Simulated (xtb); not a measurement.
# GFN-FF run of C2H6GeO (SMILES C=[CH][GeH2][OH])

Wanted: a geometry optimisation of C2H6GeO. 

Program for the calculation: xtb 6.7.1 later snapshot.

5 further runs of the same task are left out: 5 set aside as unsound or not needed.

**1. The molecule**

C2H6GeO has 10 atoms, charge 0, and is taken as a singlet. As SMILES, `C=[CH][GeH2][OH]`. All atoms were displaced at random from a relaxed shape. The run starts from this shape.

Bond lengths: C1–C2 1.215 Å, C2–Ge3 1.977 Å, Ge3–O4 1.777 Å, C1–H5 1.136 Å, C1–H6 1.153 Å, C2–H7 1.056 Å, Ge3–H8 1.536 Å, Ge3–H9 1.526 Å, O4–H10 0.865 Å. Some angles: C1–C2–Ge3 122.8°, C2–Ge3–O4 108.9°, C1–C2–H7 122.4°, Ge3–C2–H7 114.8°, C2–C1–H5 127.8°, C2–C1–H6 127.6°, C2–Ge3–H8 111.4°, C2–Ge3–H9 119.2°, O4–Ge3–H8 106.2°, O4–Ge3–H9 98.2°.

**2. A structure relaxation at GFN-FF**

Input file mol.xyz:

```xyz
10

C     -1.16589000     1.10570000    -0.43893000
C     -0.89784000    -0.07949000    -0.42635000
Ge     0.59190000    -0.82811000     0.63563000
O      2.12238000    -0.16056000     0.02899000
H     -2.04626000     1.61462000    -0.94493000
H     -0.71712000     1.93585000     0.22279000
H     -1.47472000    -0.79523000    -0.94511000
H      0.69199000    -2.35079000     0.46451000
H      0.74152000    -0.42053000     2.09815000
H      2.33205000    -0.18643000    -0.81030000
```

Run with:

```bash
$ xtb mol.xyz -o extreme --uhf 0 --gfnff | tee out.txt
```

The program printed:

```text
* xtb version 6.7.1
[...]
   *** GEOMETRY OPTIMIZATION CONVERGED AFTER 106 ITERATIONS ***
[...]
         ::                     SUMMARY                     ::
         :::::::::::::::::::::::::::::::::::::::::::::::::::::
         :: total energy              -1.297099433354 Eh    ::
         :: gradient norm              0.000017825306 Eh/a0 ::
         ::.................................................::
         :: bond energy               -1.308348056763 Eh    ::
         :: angle energy               0.018473394502 Eh    ::
         :: torsion energy             0.000553683300 Eh    ::
         :: repulsion energy           0.070878039953 Eh    ::
         :: electrostat energy        -0.074144177913 Eh    ::
         :: dispersion energy         -0.003894238099 Eh    ::
         :: HB energy                 -0.000000775667 Eh    ::
         :: XB energy                  0.000000000000 Eh    ::
         :: bonded atm energy         -0.000617302666 Eh    ::
         :: external energy            0.000000000000 Eh    ::
         :: add. restraining           0.000000000000 Eh    ::
         :: total charge               0.000000000000 e     ::
[...]
molecular dipole:
                 x           y           z       tot (Debye)
 q only:       -0.656      -0.265      -0.305       1.959
           -------------------------------------------------
          |                Geometry Summary                 |
[...]
          | TOTAL ENERGY               -1.297099433354 Eh   |
          | GRADIENT NORM               0.000017825306 Eh/α |
           -------------------------------------------------
########################################################################
[WARNING] Runtime exception occurred
-1- gfnff_setup: Could not read topology file.
########################################################################
[...]
```

Standard error:

```text
normal termination of xtb
```

Wall time 0.042 s (1 thread of Arm Neoverse N1, shared host).

Step by step:

| step | energy from the first frame kept (eV) |
| --- | --- |
| 0 | 0.0000 |
| 5 | -1.0698 |
| 10 | -1.0824 |
| 15 | -1.0837 |
| 20 | -1.0853 |
| 25 | -1.0860 |
| 30 | -1.0862 |
| 35 | -1.0864 |
| 40 | -1.0866 |
| 45 | -1.0867 |
| 50 | -1.0868 |
| 55 | -1.0868 |
| 60 | -1.0869 |
| 65 | -1.0869 |
| 70 | -1.0870 |
| 75 | -1.0870 |
| 80 | -1.0870 |
| 85 | -1.0871 |
| 90 | -1.0871 |
| 95 | -1.0871 |
| 100 | -1.0871 |
| 105 | -1.0871 |

After the run. Bond lengths: C1–C2 1.309 Å, C2–Ge3 1.923 Å, Ge3–O4 1.783 Å, C1–H5 1.074 Å, C1–H6 1.073 Å, C2–H7 1.073 Å, Ge3–H8 1.537 Å, Ge3–H9 1.534 Å, O4–H10 0.979 Å. Some angles: C1–C2–Ge3 119.1°, C2–Ge3–O4 111.8°, C1–C2–H7 122.7°, Ge3–C2–H7 118.1°, C2–C1–H5 122.1°, C2–C1–H6 120.7°, C2–Ge3–H8 110.4°, C2–Ge3–H9 109.5°, O4–Ge3–H8 109.5°, O4–Ge3–H9 108.4°.

**3. Outcome**

At GFN-FF:

| quantity | value |
| --- | --- |
| steric energy (arbitrary zero) | -1.29710 Eh |
| dipole moment (from atomic charges) | 1.96 D |
| dispersion energy | -10.22 kJ/mol |

In words: At the final geometry: Bond lengths: C1–C2 1.309 Å, C2–Ge3 1.923 Å, Ge3–O4 1.783 Å, C1–H5 1.074 Å, C1–H6 1.073 Å, C2–H7 1.073 Å, Ge3–H8 1.537 Å, Ge3–H9 1.534 Å, O4–H10 0.979 Å. Some angles: C1–C2–Ge3 119.1°, C2–Ge3–O4 111.8°, C1–C2–H7 122.7°, Ge3–C2–H7 118.1°, C2–C1–H5 122.1°, C2–C1–H6 120.7°, C2–Ge3–H8 110.4°, C2–Ge3–H9 109.5°, O4–Ge3–H8 109.5°, O4–Ge3–H9 108.4°. The optimisation took 106 steps and changed the energy by -1.087 eV.
